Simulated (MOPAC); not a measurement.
**CH6AlAs (SMILES C[AsH][AlH2]): AM1**

Aim: the vertical ionisation energy of CH6AlAs at AM1, from 2 runs. 

The calculation is run with MOPAC 23.2.5.

1 further run of the same task is left out (set aside as unsound or not needed).

**1. The molecule**

The species is CH6AlAs (9 atoms), meant as a singlet with charge 0. As SMILES, `C[AsH][AlH2]`. The shape was relaxed beforehand at AM1.

Bond lengths: C1–As2 1.993 Å, As2–Al3 2.418 Å, C1–H4 1.111 Å, C1–H5 1.110 Å, C1–H6 1.108 Å, As2–H7 1.527 Å, Al3–H8 1.439 Å, Al3–H9 1.438 Å. Some angles: C1–As2–Al3 100.7°, C1–As2–H7 96.2°, Al3–As2–H7 82.8°, As2–C1–H4 107.5°, As2–C1–H5 108.9°, As2–C1–H6 113.2°, As2–Al3–H8 118.9°, As2–Al3–H9 123.1°, H4–C1–H5 109.1°, H4–C1–H6 109.0°.

**2. The harmonic vibrations at AM1**

Contents of ch6alas.mop:

```
AM1 SINGLET FORCE THERMO(200,600,200) THREADS=1 AUX(PRECISION=6)
CH6AlAs, AM1

C     -0.523878 +1     1.143635 +1    -0.879342 +1
As     0.515280 +1    -0.551935 +1    -1.010413 +1
Al     0.165360 +1    -1.465451 +1     1.201077 +1
H     -0.191510 +1     1.803242 +1    -1.709142 +1
H     -1.602377 +1     0.914856 +1    -1.006709 +1
H     -0.376245 +1     1.672088 +1     0.083385 +1
H      1.793320 +1    -0.010161 +1    -0.374574 +1
H      0.890726 +1    -2.645938 +1     1.588037 +1
H     -0.697199 +1    -0.853793 +1     2.176269 +1
```

Run with:

```console
$ mopac ch6alas.mop
```

ch6alas.out:

```text
MOPAC v23.2.5
AM1 CALCULATION RESULTS
[...]
           Empirical Formula: C H6 As Al  =     9 atoms
      MOLECULAR POINT GROUP   :   C1
[...]
 DIPOLE           X         Y         Z       TOTAL
 POINT-CHG.     0.760    -2.045     0.867     2.347
 HYBRID        -1.361     1.777    -1.329     2.603
 SUM           -0.601    -0.267    -0.462     0.804
          GRADIENT NORM =   0.04739
[...]
          ZERO POINT ENERGY      36.070 KCAL/MOL
[...]
 FREQUENCY            81.35         C 1 -- H 4         +33.4% (727.7%)      0.1%
[...]
 FREQUENCY           129.52         C 1 -- As2         +27.8% (469.3%)      3.0%
[...]
 FREQUENCY          2187.98         As2 -- H 7        +100.0% (100.0%)     99.9%
[...]
 FREQUENCY          3083.23         C 1 -- H 4         +67.8% ( 84.8%)     99.1%
[...]
 FREQUENCY          3093.59         C 1 -- H 6         +53.4% ( 75.3%)     98.3%
[...]
 FREQUENCY          3175.58         C 1 -- H 6         +41.4% ( 61.8%)     98.4%
[...]
   TEMP. (K)   PARTITION FUNCTION   H.O.F.    ENTHALPY  HEAT CAPACITY ENTROPY
                                   KCAL/MOL   CAL/MOLE    CAL/K/MOL  CAL/K/MOL
 298.00  VIB.     0.2850D+02                  2400.6008    15.7573    14.7124
         ROT.     0.9996D+05                   888.2803     2.9808    25.8585
         INT.     0.2848D+07                  3288.8811    18.7381    40.5709
         TRA.     0.1270D+28                  1480.4672     4.9680    40.2583
         TOT.                        9.059    4769.3483    23.7061    80.8292
 200.00  VIB.     0.7500D+01                  1076.7017    11.0604     9.3876
         ROT.     0.5496D+05                   596.1613     2.9808    24.6698
[...]
           FORCE CONSTANT IN CARTESIAN COORDINATES (Millidynes/A)
    ATOM   CHEMICAL       X               Y               Z
   NUMBER   SYMBOL  FORCE CONSTANT  FORCE CONSTANT  FORCE CONSTANT
      1       C        4.538285        7.513764        7.610569
      2      As        2.627289        2.656671        3.111970
      3      Al        3.350171        3.497818        0.706697
      4       H        0.964878        4.584140        1.032330
      5       H        1.040891        0.803800        4.780624
      6       H        1.272301        2.888990        2.501859
      7       H        0.311591        0.099776        2.758825
      8       H        1.974495        0.399409        0.113477
      9       H        1.244010        1.145696        0.098963
[...]
 * JOB ENDED NORMALLY *
[...]
```

Wall time 0.16 s (1 thread of Arm Neoverse N1, shared host).

**3. The doublet cation: the energy at AM1**

Contents of input.mop:

```
DISP CHARGE=1 UHF 1SCF AM1 AUX(PRECISION=9) THREADS=1
CH6AlAs

C -0.523878 1 1.143635 1 -0.879342 1
As 0.515280 1 -0.551935 1 -1.010413 1
Al 0.165360 1 -1.465451 1 1.201077 1
H -0.191510 1 1.803242 1 -1.709142 1
H -1.602377 1 0.914856 1 -1.006709 1
H -0.376245 1 1.672088 1 0.083385 1
H 1.793320 1 -0.010161 1 -0.374574 1
H 0.890726 1 -2.645938 1 1.588037 1
H -0.697199 1 -0.853793 1 2.176269 1
```

Run with:

```console
$ mopac input.mop
```

input.out:

```text
MOPAC v23.2.5
AM1 CALCULATION RESULTS
[...]
           Empirical Formula: C H6 As Al  =     9 atoms
      MOLECULAR POINT GROUP   :   C1
[...]
     SCF FIELD WAS ACHIEVED
[...]
                              SUM =        223.85357 KCAL/MOL = FINAL HEAT OF FORMATION
          TOTAL ENERGY            =       -376.02896 EV
          ELECTRONIC ENERGY       =      -1103.80028 EV
          CORE-CORE REPULSION     =        727.77131 EV
          COSMO AREA              =        126.17 SQUARE ANGSTROMS
          COSMO VOLUME            =        118.15 CUBIC ANGSTROMS
          IONIZATION POTENTIAL    =         15.156739 EV
          ALPHA SOMO LUMO (EV)    =        -15.157 -6.326
          BETA  SOMO LUMO (EV)    =        -15.773 -9.153
          NO. OF ALPHA ELECTRONS  =          9
          NO. OF BETA  ELECTRONS  =          8
          MOLECULAR WEIGHT        =        119.9615         POINT GROUP:  C1
[...]
                             CARTESIAN COORDINATES
   1    C       -0.523878000     1.143635000    -0.879342000
   2   As        0.515280000    -0.551935000    -1.010413000
   3   Al        0.165360000    -1.465451000     1.201077000
   4    H       -0.191510000     1.803242000    -1.709142000
   5    H       -1.602377000     0.914856000    -1.006709000
   6    H       -0.376245000     1.672088000     0.083385000
   7    H        1.793320000    -0.010161000    -0.374574000
   8    H        0.890726000    -2.645938000     1.588037000
   9    H       -0.697199000    -0.853793000     2.176269000
           Empirical Formula: C H6 As Al  =     9 atoms
      MOLECULAR POINT GROUP   :   C1
[...]
              NET ATOMIC CHARGES AND DIPOLE CONTRIBUTIONS
  ATOM NO.   TYPE          CHARGE      No. of ELECS.   s-Pop       p-Pop
    1          C          -0.464657        4.4647     1.27107     3.19359
    2         As           0.722951        4.2770     1.78483     2.49222
    3         Al           0.436267        2.5637     1.16630     1.39743
    4          H           0.147679        0.8523     0.85232
    5          H           0.141564        0.8584     0.85844
    6          H           0.147734        0.8523     0.85227
    7          H          -0.095351        1.0954     1.09535
    8          H          -0.028696        1.0287     1.02870
    9          H          -0.007492        1.0075     1.00749
 DIPOLE           X         Y         Z       TOTAL
 POINT-CHG.    -0.571    -1.399     1.133     1.889
 HYBRID         0.533     1.638     0.095     1.726
 SUM           -0.038     0.240     1.228     1.252
[...]
                    (S**2)  =    0.755664
[...]
 * JOB ENDED NORMALLY *
[...]
```

Run time: 0.04 s. Hardware: 1 thread of Arm Neoverse N1, shared host.

**4. Outcome**

Level: AM1.

| quantity | value |
| --- | --- |
| run 2, AM1: heat of formation | 9.1 kcal/mol |
| run 2, AM1: lowest harmonic wavenumber | 81 cm⁻¹ |
| run 2, AM1: highest harmonic wavenumber | 3176 cm⁻¹ |
| run 2, AM1: zero-point energy | 150.9 kJ/mol |
| doublet cation: total energy | -13.81881 Eh |
| doublet cation: HOMO energy (over α and β) | -15.16 eV |
| doublet cation: LUMO energy (over α and β) | -9.15 eV |
| doublet cation: heat of formation | 223.9 kcal/mol |
| doublet cation: ⟨S²⟩ | 0.756 |
| vertical ionisation energy (to the doublet cation) | 9.314 eV |

In words: The vertical ionisation energy comes to 9.31 eV (215 kcal/mol). All 21 modes (run 2, AM1) are real, so the shape is a minimum at this level.
